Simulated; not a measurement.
# Cm⁸²⁺ in [He] 2s2 2p5.75 3s2 3p2.25: an all-electron calculation

Wanted: eigenvalues, radial structure and energy terms of the curium ion Cm82+.

The numbers are computed with a radial shooting solver on a logarithmic mesh, Libxc functionals (Dirac Kohn-Sham, BLYP, spin-unpolarised, spherical densities, point nucleus; open shells fill j = l - 1/2 first), except any that are marked as measured or tabulated.

## (1) The atom as given

```
element       : curium (Z = 96)
charge        : +82
electrons     : 14
configuration : [He] 2s2 2p5.75 3s2 3p2.25
```

In the logs a row gives level, spin channel, occupation and eigenvalue; Etot, Ekin, Encl (electron-nucleus), Eh (Hartree) and Exc are energies, all in hartree; err is the last residual, it the number of iterations.

## (2) Self-consistent calculation

Input:

```text
Z 96
configuration [He] 2s2 2p5.75 3s2 3p2.25
relativity Dirac
functional b88,lyp
spin unpolarised
j_filling energy
nucleus point
c 137.035999084
```

The run is started by

```sh
$ python run_ks.py task.json out
```

This one command runs every case of the session in turn.

The program printed:

```text
1s1/2   1   2.0000       -5028.76349220
2s1/2   1   2.0000       -1184.62772034
2p1/2   1   2.0000       -1157.56939525
2p3/2   1   3.7500        -978.85916282
3s1/2   1   2.0000        -477.15758651
3p1/2   1   2.0000        -467.40403157
3p3/2   1   0.2500        -418.42211725
Etot -21923.76430181783
Ekin 29631.620311162573
Encl -52910.25862049725
Eh 1583.4574837330053
Exc -228.58347621616264
err 5.044363215385905e-09
it 13
```

Residual by iteration: 1.7e+02, 1.2e+02, 6.2e-01, 1.8e-01, 5.6e-03, 3.9e-05, 2.5e-06, 1.3e-06, 6.5e-07, 3.3e-07, 1.4e-07, 5.0e-09, 5.0e-09.

## (3) Orbitals and density

Radial moments (bohr):

| level | occupation | energy (eV) | <r> | outermost maximum (interpolated) | 90 % within | nodes |
| --- | --- | --- | --- | --- | --- | --- |
| 1s1/2 | 2 | -136840 | 0.01277 | 0.00748 | 0.0238 | 0 |
| 2s1/2 | 2 | -32235 | 0.05225 | 0.0451 | 0.0828 | 1 |
| 2p1/2 | 2 | -31499 | 0.04203 | 0.0318 | 0.0714 | 0 |
| 2p3/2 | 3.75 | -26636 | 0.05248 | 0.0411 | 0.0851 | 0 |
| 3s1/2 | 2 | -12984.1 | 0.1288 | 0.123 | 0.189 | 2 |
| 3p1/2 | 2 | -12718.7 | 0.1196 | 0.113 | 0.180 | 1 |
| 3p3/2 | 0.25 | -11385.8 | 0.1354 | 0.129 | 0.201 | 1 |

The radial density on a logarithmic grid:

| r (bohr) | 4πr²ρ (e/bohr) |
| --- | --- |
| 0.000521 | 12.78 |
| 0.000718 | 19.41 |
| 0.000989 | 29.07 |
| 0.00137 | 43.06 |
| 0.00189 | 61.45 |
| 0.00260 | 84.45 |
| 0.00358 | 110.2 |
| 0.00494 | 134.2 |
| 0.00685 | 149.4 |
| 0.00944 | 148.5 |
| 0.0130 | 134.0 |
| 0.0179 | 122.3 |
| 0.0246 | 132.5 |
| 0.0339 | 154.4 |
| 0.0471 | 142.1 |
| 0.0649 | 88.83 |
| 0.0894 | 54.39 |
| 0.123 | 45.24 |
| 0.169 | 21.04 |
| 0.235 | 2.871 |
| 0.324 | 0.08615 |

Radial Coulomb (F) and exchange (G) integrals, eV:

| integral | shells | value |
| --- | --- | --- |
| F0 | 3p3/2, 3p3/2 | 180.87 |
| F2 | 3p3/2, 3p3/2 | 88.878 |
| F0 | 3p3/2, 3p1/2 | 191.54 |
| F2 | 3p3/2, 3p1/2 | 91.165 |
| G0 | 3p3/2, 3p1/2 | 173.32 |
| G2 | 3p3/2, 3p1/2 | 86.667 |
| F0 | 3p3/2, 3s1/2 | 184.99 |
| G1 | 3p3/2, 3s1/2 | 117.82 |
| F0 | 3p3/2, 2p3/2 | 239.38 |
| F2 | 3p3/2, 2p3/2 | 64.660 |

X-ray form factor f at sin θ/λ (1/Å): 0.05: 14.00, 0.15: 13.98, 0.25: 13.95, 0.4: 13.88, 0.6: 13.74, 1: 13.29, 1.5: 12.49.

## (4) Results

```
                        quantity                    value
                    total energy      -21923.7643 hartree
exchange-correlation share of it                   1.04 %
                            −T/E                   1.3516
          highest occupied level       3p3/2, -11385.8 eV
    most extended occupied level  3p3/2, <r> = 0.135 bohr
 radius at density 0.001 e/bohr³               0.408 bohr
    maxima of the radial density                        2
```

The radial density shows 2 maxima for 3 occupied principal shells; where shells overlap, one shows as a shoulder or not at all. −T/E is 1.352: with relativity the kinetic term as defined here no longer equals −E. This is not the tabulated ground configuration, so its levels and sizes aren't those of the ground state, and no measured value stands beside it.

The run behind this took 0.08 s on one thread (processor not recorded).
